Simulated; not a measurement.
# Li2F: optical response, part 2 of 2

This session takes Li2F and sets out to relax the cell, relax to small forces and stress, compute the optical spectrum and estimate band transport.

DFT PBE+D3(BJ), scalar-relativistic, plane waves, PAW. Earlier steps stand in the parts before. The cell was made up by rule, so the compound may not exist in this form.

**5. Tight relaxation for the response runs, with the smearing for a metal**

Response functions are second derivatives at a minimum, so forces and stress are first brought close to zero on the mesh and occupations that the response runs use.

File input.yaml:

```yaml
crystal:
  lattice:
    - [2.8269667376, 0.0, 0.0]
    - [-1.4134833688, 2.4482250104, 0.0]
    - [0.0, 0.0, 4.9530928076]
  atoms:
    - { symbol: Li, position: [0.6666666667, 0.3333333333, 0.2353154951] }
    - { symbol: Li, position: [0.3333333333, 0.6666666667, 0.7646845049] }
    - { symbol: F, position: [0.0, 0.0, 0.0] }
basis:
  ecutwfc: 420
kpoints:
  mp_grid: { grid: [18, 18, 8] }
hamiltonian:
  xc: pbe
  dispersion: d3bj
scf:
  occupations: { method: fermi_dirac, width: 0.15 }
output:
  forces: true
  stress: true
  eigenvalues: true
relax:
  adjacent_minimum: "off"
  f_tol: 0.001
  max_steps: 60
  cell: { stress_tol: 0.01 }
```

Log, shortened:

```text
Warning: RAYON_NUM_THREADS=1 ignored (pool sized by the plan → 1); use --threads N
[...]
Pseudopotentials: kind: paw
Pseudopotential: Li, paw, valence charge 3, recommended cutoff 420 eV (normal), Li.paw
Pseudopotential: F, paw, valence charge 7, recommended cutoff 420 eV (normal), F.paw
Functional definition: PBE
[...]
Crystal: 3 atoms, lattice volume = 34.281 Å³
Basis set: ecut = 420 eV, 677 PW (Γ), exchange–correlation on 40×40×72 points (8 copies of the dense FFT grid, shifted against one another)
Bands: 11, of which v1, the nominal top of the filled ones, is band 7 counted from 1 (6 counted from 0)
Symmetry: 12 space group operations
Space group: P-3m1 (ITA 164), of the structure as read, at distance tolerance 3.2e-5 Å
k-points: 266 of 2592
[...]
SCF iter   1: F=—  HF=-1221.080419 eV  |F-HF|=—  |Δ(HF+E_count)|=         —  Δρ=2.34e-3  dr2=9.00e-4  ethr=1.77e-3  ⟨swp⟩=4.8  Hψ=15431  notcnv=0
[...]
       -0.000000       0.001596       0.000000
       -0.000000       0.000000       0.001983
  P = ⅓ Tr σ = 0.0017 GPa (0.017 kbar)
--- Band table (eV; the first three rows and the last of 266) ---
  k-point 0: bands = ["-42.5744", "-42.5356", "-21.8797", "-3.5510", "-2.1952", "-2.1952", "1.6628", "8.3517", "9.7077", "17.9388", "17.9388"]
[...]
--- Relaxed structure (6 steps of the walk, 6 accepted, 2 SCFs on fresh bases) ---
  F+E_penalty+E_count = -1221.08052471 eV   max|allowed force component| = 4.297e-5 eV/Å   (the final SCF, on the basis selected at the relaxed cell)
  cell:  # Å, volume = 34.3156 Å³
    - [2.8287710395512184, -5.586722475661379e-35, -6.773901001739422e-34]
    - [-1.4143855197756092, 2.4497875817410706, 4.35459921843296e-34]
    - [-1.4193217800984495e-33, 2.447106517411119e-34, 4.951826041235485]
  atoms:
    - { symbol: Li, position: [0.6666666666666665, 0.3333333333333333, 0.2353476118889843] }
    - { symbol: Li, position: [0.3333333333333333, 0.6666666666666666, 0.7646523881110155] }
    - { symbol: F, position: [-2.6502357028279327e-35, 1.6388828779012925e-36, 1.824116457132114e-21] }
```

Run time: 47 s. Hardware: 1 thread of an Arm CPU, shared host; peak memory 0.38 GiB.

The steps of the relaxation:

| step | E - E(step 1) (eV/cell) | largest force component (eV/Å) | pressure (GPa) | volume (Å³) |
| --- | --- | --- | --- | --- |
| 1 | 0.0000 | 0.0025 | 0.04 | 34.28 |
| 2 | 0.0000 | 0.0011 | 0.04 | 34.28 |
| 3 | 0.0001 | 0.0050 | 0.01 | 34.32 |
| 4 | 0.0000 | 0.0014 | 0.01 | 34.31 |
| 5 | 0.0000 | 0.0005 | 0.01 | 34.31 |
| 6 | 0.0000 | 0.0005 | 0.01 | 34.31 |
| 7 | 0.0000 | 0.0000 | 0.00 | 34.32 |
| 8 | 0.0000 | 0.0000 | 0.00 | 34.32 |

Step 1 is the start. Steps 6, 8 each repeat the geometry before them on a plane-wave basis chosen anew, so the energy can jump there without any move.

|  | before | after | change |
| --- | --- | --- | --- |
| a (Å) | 2.827 | 2.829 | +0.1 % |
| b (Å) | 2.827 | 2.829 | +0.1 % |
| c (Å) | 4.953 | 4.952 | 0.0 % |
| volume (Å³/atom) | 11.43 | 11.44 | +0.1 % |
| shortest distance (Å) | 2.006 | 2.006 | 0.0 % |
| space group (0.01 Å) | P-3m1 | P-3m1 | same |

The run keeps the 12 symmetry operations of the start, so it could not have lowered the symmetry.

**6. Optical spectrum**

File input.yaml:

```yaml
crystal:
  lattice:
    - [2.8287710396, 0.0, 0.0]
    - [-1.4143855198, 2.4497875817, 0.0]
    - [0.0, 0.0, 4.9518260412]
  atoms:
    - { symbol: Li, position: [0.6666666667, 0.3333333333, 0.2353476119] }
    - { symbol: Li, position: [0.3333333333, 0.6666666667, 0.7646523881] }
    - { symbol: F, position: [0.0, 0.0, 0.0] }
basis:
  ecutwfc: 420
kpoints:
  mp_grid: { grid: [18, 18, 8] }
hamiltonian:
  xc: pbe
  dispersion: d3bj
scf:
  occupations: { method: fermi_dirac, width: 0.15 }
  n_extra_bands: 12
output:
  eigenvalues: true
  optics: { e_range: [0, 14], sigma: 0.1, nscf_kmesh: { grid: [27, 27, 14] } }
checkpoint:
  read: start.run
  write: ck
  compress: false
  write_wavefunctions: false
  write_every: 100000
```

Log:

```text
Warning: checkpoint.read: basis.xc_grid differs: saved 2, current 1 (points along each axis for each point of the dense box; where the key is left out runs that use forces, runs that use the stress, dielectric runs by a finite field, finite-displacement phonons, runs of phonons.displacement_patterns under a GGA or a meta-GGA, phonons by method: dfpt, dielectric runs by the response, runs on support functions, runs on PAW files under a meta-GGA or a hybrid on one, runs at kind: all_electron or under a hybrid on a GGA, runs under a text's formulas of a gradient, and runs on PAW files that evaluate rPW86 or Becke's exchange or LYP's correlation can take a finer level, which can go by the root key accuracy; a number is taken as typed: the saved number, typed, holds this deck to the state's level, where the deck is accepted there); the SCF iterates at this deck's level from the saved density; a trajectory continued from that state goes on on another energy surface; basis.xc_grid: 2, typed and accepted, keeps it on the saved one
Warning: RAYON_NUM_THREADS=1 ignored (pool sized by the plan → 1); use --threads N
scf.n_extra_bands = 12 over 7 filled bands (N_el = 13.0): the run solves 19 bands
[... 9 set-up lines as earlier in the session ...]
Crystal: 3 atoms, lattice volume = 34.316 Å³
Basis set: ecut = 420 eV, 677 PW (Γ)
Bands: 19, of which v1, the nominal top of the filled ones, is band 7 counted from 1 (6 counted from 0)
[... 2 set-up lines as earlier in the session ...]
k-points: 266 of 2592
[... 5 set-up lines as earlier in the session ...]
Initial density: read from a saved state, or passed on in memory by an earlier SCF of this step, an earlier step, the calling program or the single point that the run made first
[... 2 set-up lines as earlier in the session ...]
iter 1 solved again at ethr=1.09e-7 eV; its pass at ethr=3.10e-3 eV (dr2=1.41e-5 eV) is discarded
SCF iter   1: F=—  HF=-1221.080550 eV  |F-HF|=—  |Δ(HF+E_count)|=         —  Δρ=3.46e-6  dr2=2.30e-9  ethr=1.09e-7  ⟨swp⟩=2.2  Hψ=34475  notcnv=0
eigensolver tolerance schedule: the retry pair's looser diagonalisation over-reported the residual by 6145.42 of it (diagonalisation noise at 0.27 of the residual, at the tolerance the schedule requests for it); recorded, not acted on — ethr = c·dr2/N_el stays at c = 1.0e-1
preconditioner: auto → none  [metal: Δε(μ)=0.040 eV  Ē_g=20.311 eV  σ=0.150 eV  W_gap=0.07  n_scr=2 (ndim 8)  ℏωp=16.8 eV  f_vac=0.000  D(μ)=0.40/eV (n_scr^D=2)]
SCF iter   2: F=—  HF=-1221.080550 eV  |F-HF|=—  |Δ(HF+E_count)|=   4.29e-7  Δρ=1.23e-6  dr2=3.15e-10  ethr=1.77e-11  ⟨swp⟩=2.2  Hψ=6737  notcnv=0
SCF iter   3: F=—  HF=-1221.080550 eV  |F-HF|=—  |Δ(HF+E_count)|=  2.67e-10  Δρ=2.54e-7  dr2=1.53e-11  ethr=2.42e-12  ⟨swp⟩=2.0  Hψ=6798  notcnv=0
iter 4 did not close the SCF: its close was put off for the readings that it lacked (scf_convergence_deferred on its scf_iter line)
SCF iter   4: F=-1221.080550 eV  HF=-1221.080550 eV  |F-HF|=4.55e-13  |Δ(HF+E_count)|=  1.41e-11  Δρ=5.56e-8  dr2=7.27e-13  ethr=1.00e-12  ⟨swp⟩=1.0  Hψ=5054  notcnv=0
iter 5 did not close the SCF: its close was put off for the readings that it lacked (scf_convergence_deferred on its scf_iter line)
SCF iter   5: F=-1221.080550 eV  HF=-1221.080550 eV  |F-HF|=2.27e-13  |Δ(HF+E_count)|=  4.55e-13  Δρ=3.76e-9  dr2=2.07e-15  ethr=1.00e-12  ⟨swp⟩=1.0  Hψ=5054  notcnv=0
iter 6 did not close the SCF: its close was put off for the readings that it lacked (scf_convergence_deferred on its scf_iter line)
SCF iter   6: F=-1221.080550 eV  HF=-1221.080550 eV  |F-HF|=0.00e0  |Δ(HF+E_count)|=  4.55e-13  Δρ=3.24e-10  dr2=1.67e-17  ethr=1.00e-12  ⟨swp⟩=1.0  Hψ=5054  notcnv=0
iter 7 did not close the SCF: its close was put off for the readings that it lacked (scf_convergence_deferred on its scf_iter line)
SCF iter   7: F=-1221.080550 eV  HF=-1221.080550 eV  |F-HF|=2.27e-13  |Δ(HF+E_count)|=  2.27e-13  Δρ=2.19e-11  dr2=7.07e-20  ethr=1.00e-12  ⟨swp⟩=1.0  Hψ=5054  notcnv=0
SCF iter   8: F=-1221.080550 eV  HF=-1221.080550 eV  |F-HF|=0.00e0  |Δ(HF+E_count)|=  2.27e-13  Δρ=1.73e-12  dr2=3.64e-22  ethr=1.00e-12  ⟨swp⟩=1.0  Hψ=11172  notcnv=0
SCF 1 converged in 8 iterations: F = -1221.080550 eV  dr2 = 3.64e-22
NSCF: frozen V_eff on 966 k-points
Optics k sum: 0 of 966 k-points
[...]
SCF converged after 8 iterations
Free energy (F): -1221.080550 eV
Harris-Foulkes:  -1221.080550 eV  (|F-HF|=0.00e0)
Internal energy: -1221.051274 eV  (E = F + TS)
E sigma→0 (E₀):  -1221.065912 eV
Entropy (-TS):   -0.029276 eV (-9.759 meV/atom)
Fermi energy:    4.647986 eV
--- Per-component energies (eV) ---
  E_band       = -229.939972
  E_kinetic    = 252.220188
  E_local      = -1061.001243  (includes V_loc(G=0)·N_el)
  E_nonlocal   = 7.129474
  E_hartree    = 397.180065
  E_xc         = -102.097984
  E_vxc        = -131.022859  (∫ρ·V_xc dr)
  E_paw        = -242.751628  (= ΣΔE_a)
  E_vpaw       = -91.627843  (= ΣTr[D̂ρ^β])
  E_aug_tail   = 0.002182  (compensation charges beyond the density's cutoff)
  E_ewald      = -471.207961
  E_disp       = -0.524366  (pairwise vdW)
  E_smearing   = -0.029276  (= −TS)
  E_closure    = 0.000000  (closes the sum)
  Σ components = -1221.080550   (vs F -1221.080550, Δ=0.00e0)
--- Band table (eV; the first three rows and the last of 266) ---
  k-point 0: bands = ["-42.5743", "-42.5354", "-21.8798", "-3.5511", "-2.1953", "-2.1953", "1.6628", "8.3515", "9.7077", "17.9387", "17.9387", "20.4130", "21.0487", "21.3104", "21.3104", "25.4484", "25.4484", "25.6564", "25.6564"]
  k-point 1: bands = ["-42.5733", "-42.5364", "-21.8797", "-3.5735", "-2.1954", "-2.1954", "1.7537", "7.9796", "10.1149", "17.9952", "17.9952", "19.0722", "21.1693", "21.1693", "22.4531", "24.7080", "24.7080", "25.4613", "26.2478"]
  k-point 2: bands = ["-42.5708", "-42.5390", "-21.8797", "-3.6261", "-2.1953", "-2.1953", "1.9846", "7.3704", "10.8322", "17.6513", "18.1495", "18.1495", "20.8272", "20.8272", "23.9996", "23.9996", "24.0284", "25.0319", "26.8645"]
  k-point 265: bands = ["-42.5164", "-42.5164", "-21.4627", "-3.8718", "-3.8718", "-3.2478", "7.9605", "7.9605", "9.2162", "11.8367", "14.0311", "14.0311", "16.9724", "16.9724", "22.4621", "22.4621", "22.8762", "25.1535", "30.1991"]
```

Wall time 1.9 min (1 thread of an Arm CPU, shared host); peak memory 1.7 GiB.

This is the independent-particle response: no local fields and no excitons. The Drude term is undamped. The solved bands cover transitions up to 12.0 eV in what follows. From optics.tsv, light polarised along z:

```csv
E (eV),n,κ,reflectivity,α (10⁵ cm⁻¹)
0.6,0.00,1.46,1.00,0.89
1.2,1.40,0.00,0.03,0.00
1.8,1.71,0.00,0.07,0.00
2.4,1.90,0.01,0.10,0.03
3.0,2.18,0.11,0.14,0.33
3.6,2.47,0.51,0.20,1.85
4.2,2.59,1.22,0.28,5.18
4.8,1.14,1.58,0.36,7.70
5.4,0.81,1.06,0.26,5.80
6.0,0.71,0.64,0.15,3.89
6.6,0.83,0.29,0.03,1.93
7.2,1.19,0.11,0.01,0.78
7.8,1.41,0.32,0.05,2.53
8.4,1.34,0.51,0.07,4.34
9.0,1.31,0.59,0.08,5.39
9.6,1.01,0.83,0.15,8.07
10.2,0.92,0.36,0.04,3.77
10.8,1.09,0.41,0.04,4.50
11.4,1.06,0.54,0.06,6.22
12.0,0.85,0.61,0.10,7.44
```

**7. States by energy, for transport**

input.yaml: that of step 6 with these lines changed.

```diff
@@ -18,6 +18,5 @@
   occupations: { method: fermi_dirac, width: 0.15 }
-  n_extra_bands: 12
 output:
   eigenvalues: true
-  optics: { e_range: [0, 14], sigma: 0.1, nscf_kmesh: { grid: [27, 27, 14] } }
+  states_by_energy: {}
 checkpoint:
```

Log, shortened:

```text
Warning: checkpoint.read: basis.xc_grid differs: saved 2, current 1 (points along each axis for each point of the dense box; where the key is left out runs that use forces, runs that use the stress, dielectric runs by a finite field, finite-displacement phonons, runs of [...]
Warning: RAYON_NUM_THREADS=1 ignored (pool sized by the plan → 1); use --threads N
[...]
[... 4 set-up lines as earlier in the session ...]
[...]
Crystal: 3 atoms, lattice volume = 34.316 Å³
Basis set: ecut = 420 eV, 677 PW (Γ)
Bands: 11, of which v1, the nominal top of the filled ones, is band 7 counted from 1 (6 counted from 0)
[... 2 set-up lines as earlier in the session ...]
k-points: 266 of 2592
[...]
SCF iter   1: F=—  HF=-1221.080550 eV  |F-HF|=—  |Δ(HF+E_count)|=         —  Δρ=3.56e-6  dr2=2.48e-9  ethr=1.06e-7  ⟨swp⟩=2.7  Hψ=22911  notcnv=0
[...]
SCF iter   2: F=-1221.080550 eV  HF=-1221.080550 eV  |F-HF|=1.52e-10  |Δ(HF+E_count)|=   9.32e-9  Δρ=1.98e-6  dr2=6.35e-10  ethr=1.91e-11  ⟨swp⟩=3.7  Hψ=9786  notcnv=0
[...]
NSCF: frozen V_eff on 8 k-points
SCF converged after 2 iterations
Free energy (F): -1221.080550 eV
[...]
E sigma→0 (E₀):  -1221.065912 eV
Entropy (-TS):   -0.029276 eV (-9.759 meV/atom)
Fermi energy:    4.647983 eV
[...]
--- Band table (eV; the first three rows and the last of 266) ---
  k-point 0: bands = ["-42.5743", "-42.5355", "-21.8798", "-3.5511", "-2.1953", "-2.1953", "1.6628", "8.3515", "9.7077", "17.9387", "17.9387"]
[...]
```

Wall time 1.7 min (1 thread of an Arm CPU, shared host); peak memory 0.72 GiB.

The run writes states_by_energy.tsv. A short post-processing fills those states by a Fermi function and sums the velocity products: constant relaxation time τ, rigid bands.

```csv
T (K),"S xx, yy, zz (μV/K)","σ/τ xx, yy, zz (10²⁰/(Ω·m·s))",plasma energy (eV)
300,"-2.6, -2.6, -0.1","6.1, 6.1, 0.4","5.45, 5.45, 1.38"
600,"-5.1, -5.1, -0.3","6.1, 6.1, 0.4","5.45, 5.45, 1.38"
900,"-7.7, -7.7, -0.5","6.1, 6.1, 0.4","5.45, 5.45, 1.38"
```

**8. Summary of results**

The summary covers parts 1 to 2. Changes of volume or cell count from the first structure of part 1.

```
                                     quantity                                                                       value
                                 relaxed cell  a = 2.829 Å, b = 2.829 Å, c = 4.952 Å, α = 90.00°, β = 90.00°, γ = 120.00°
                         space group (0.01 Å)                                                             P-3m1 (No. 164)
                                       volume                                                               11.44 Å³/atom
          highest peak of ε₂ (z) above 0.3 eV                                                               9.4 at 4.4 eV
                   reflectivity at 2.2 eV (z)                                                                        0.09
plasma energy from the transport run at 300 K                                                               5.45, 1.38 eV
             states at the chemical potential                                                        0.39 per eV per cell
```

**Reading.** Relaxation left the volume within 0.5 % of the start. The shape changed too: the edges of the input's cell moved by +3.1, +3.1, -5.5 %. ε₁ along z is negative up to 0.8 eV, where the metal reflects strongly; free carriers and interband transitions both shape it. The conductivity over τ varies by a factor of 15.7 between the axes. κe/(σT) is 2.44×10⁻⁸ W·Ω/K², against 2.44 for the Wiedemann–Franz law. Seebeck coefficients of a few μV/K are small differences, uncertain even in sign. The final runs have no spin polarisation, so no magnetic state was tried and one may lie lower. For a metal these values are sensitive to the k mesh.
